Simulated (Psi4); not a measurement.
# SiSe (SMILES [Si][Se]) at B3LYP/aug-pcseg-0 (sweep point 1)

Aim: the vertical electron affinity of SiSe at B3LYP/aug-pcseg-0 (sweep point 1), from 2 runs. 

The results are computed with Psi4 1.11.

**1. Starting point**

SiSe: 2 atoms, total charge 0, spin state singlet. SMILES: `[Si][Se]`. The shape comes from GFN2-xTB, which is rough for such elements, and wasn't checked as a minimum.

Bond lengths: Si1–Se2 2.125 Å.

**2. The energy at B3LYP/aug-pcseg-0 (sweep point 1)**

File job.inp:

```
memory 1600 MB

molecule mol {
  Si     0.000000     0.000000     0.000000
  Se     0.000000     0.000000     2.124530
  symmetry c1
}

set {
  basis                aug-pcseg-0
  puream               true
  scf_type             pk
  dft_radial_points    99
  dft_spherical_points 590
}

energy_value = energy("b3lyp")
```

On the command line:

```console
$ psi4 job.inp job.out -n 1
```

job.out:

```text
[...]
  Running in c1 symmetry.
[...]
  Nuclear repulsion =  118.561918296715035
[...]
  Multiplicity = 1
[...]
  Nalpha       = 24
  Nbeta        = 24
[...]
    Number of basis functions: 43
[...]
   @RKS iter   1: -2687.29565271940965   -2.03612e+00   2.39448e-02 ADIIS/DIIS
[...]
   @RKS iter   9: -2687.85935474663984   -4.29004e-08   6.13073e-07 DIIS
[...]
    Orbital Energies [Eh]
    ---------------------
    Doubly Occupied:
       1A   -453.573015     2A    -66.158849     3A    -57.421004
       4A    -52.083782     5A    -52.083396     6A    -52.083396
       7A     -7.678819     8A     -5.753545     9A     -5.749639
      10A     -5.749639    11A     -5.279572    12A     -3.719042
      13A     -3.719042    14A     -3.716515    15A     -2.095776
      16A     -2.093555    17A     -2.093555    18A     -2.090321
      19A     -2.090321    20A     -0.714794    21A     -0.450866
      22A     -0.291025    23A     -0.291025    24A     -0.286114
[...]
  @RKS Final Energy: -2687.85935474663984
   => Energetics <=
    Nuclear Repulsion Energy =            118.5619182967150351
    One-Electron Energy =               -3977.1890222764850478
    Two-Electron Energy =                1257.6120909046662746
    DFT Exchange-Correlation Energy =     -86.8443416715365260
    Empirical Dispersion Energy =           0.0000000000000000
    VV10 Nonlocal Energy =                  0.0000000000000000
    Total Energy =                      -2687.8593547466398377
[...]
 Multipole Moments:
 ------------------------------------------------------------------------------------
     Multipole            Electronic (a.u.)      Nuclear  (a.u.)        Total (a.u.)
 ------------------------------------------------------------------------------------
 L = 1.  Multiply by 2.5417464519 to convert [e a0] to [Debye]
 Dipole X            :         -0.0000000            0.0000000           -0.0000000
 Dipole Y            :          0.0000000            0.0000000            0.0000000
 Dipole Z            :          5.5205529           -6.2370844           -0.7165315
 Magnitude           :                                                    0.7165315
[...]
```

Run time: 3 s. Hardware: 1 thread of Intel Xeon 6975P-C (Granite Rapids), shared host; peak memory 0.33 GiB.

**3. The doublet anion at the same level**

File sesi.dat:

```
memory 1600 MB

molecule {
  -1 2
  Si     0.000000     0.000000     0.000000
  Se     0.000000     0.000000     2.124530
  symmetry c1
}

set globals {
  basis aug-pcseg-0
  reference uks
  puream true
  scf_type pk
  dft_radial_points 99
  dft_spherical_points 590
  maxiter 150
}

energy_value, wavefunction = energy("b3lyp", return_wfn=True)
```

On the command line:

```console
$ psi4 sesi.dat sesi.out -n 1
```

sesi.out:

```text
[...]
  Running in c1 symmetry.
[...]
  Nuclear repulsion =  118.561918296715035
[...]
  Multiplicity = 2
[...]
  Nalpha       = 25
  Nbeta        = 24
[...]
    Number of basis functions: 43
[...]
   @UKS iter   1: -2687.33485629973165   -2.07532e+00   2.39790e-02 DIIS/ADIIS
[...]
   @UKS iter   9: -2687.89480248174596   -1.89220e-08   2.29790e-07 DIIS
[...]
   @S^2 Observed:                7.518562592E-01
[...]
    Orbital Energies [Eh]
    ---------------------
    Alpha Occupied:
       1A   -453.342780     2A    -65.909870     3A    -57.191128
       4A    -51.854188     5A    -51.853876     6A    -51.853018
       7A     -7.449838     8A     -5.525954     9A     -5.522336
      10A     -5.518354    11A     -5.032368    12A     -3.473434
      13A     -3.470969    14A     -3.470887    15A     -1.868500
      16A     -1.867022    17A     -1.863623    18A     -1.860652
      19A     -1.860154    20A     -0.492214    21A     -0.236244
      22A     -0.085430    23A     -0.082344    24A     -0.075361
      25A      0.040442
    Alpha Virtual:
[...]
  @UKS Final Energy: -2687.89480248174596
   => Energetics <=
    Nuclear Repulsion Energy =            118.5619182967150351
    One-Electron Energy =               -3988.2613332802520745
    Two-Electron Energy =                1268.8362876072319523
    DFT Exchange-Correlation Energy =     -87.0316751054409536
    Empirical Dispersion Energy =           0.0000000000000000
    VV10 Nonlocal Energy =                  0.0000000000000000
    Total Energy =                      -2687.8948024817459554
[...]
 Multipole Moments:
 ------------------------------------------------------------------------------------
     Multipole            Electronic (a.u.)      Nuclear  (a.u.)        Total (a.u.)
 ------------------------------------------------------------------------------------
 L = 1.  Multiply by 2.5417464519 to convert [e a0] to [Debye]
 Dipole X            :         -0.0000000            0.0000000           -0.0000000
 Dipole Y            :          0.0000000            0.0000000            0.0000000
 Dipole Z            :          7.2146462           -6.2370844            0.9775618
 Magnitude           :                                                    0.9775618
[...]
```

It took 3.9 s on 1 thread of Intel Xeon 6975P-C (Granite Rapids), shared host; peak memory 0.33 GiB.

**4. Results**

Level: B3LYP/aug-pcseg-0 (sweep point 1).

```
                                         quantity           value
                       singlet SiSe: total energy  -2687.85935 Eh
                      singlet SiSe: dipole moment          1.82 D
                        singlet SiSe: HOMO energy        -7.79 eV
                        singlet SiSe: LUMO energy        -3.12 eV
                      singlet SiSe: HOMO–LUMO gap         4.67 eV
                      doublet anion: total energy  -2687.89480 Eh
doublet anion: HOMO energy (highest over α and β)         1.10 eV
 doublet anion: LUMO energy (lowest over α and β)         2.34 eV
                              doublet anion: ⟨S²⟩           0.752
vertical electron affinity (to the doublet anion)        0.965 eV
```

In words: At fixed nuclei the extra electron is bound by 0.96 eV (93.1 kJ/mol). The HOMO (doublet anion) lies at positive energy, 1.10 eV; only total energies tell whether the electron is bound.
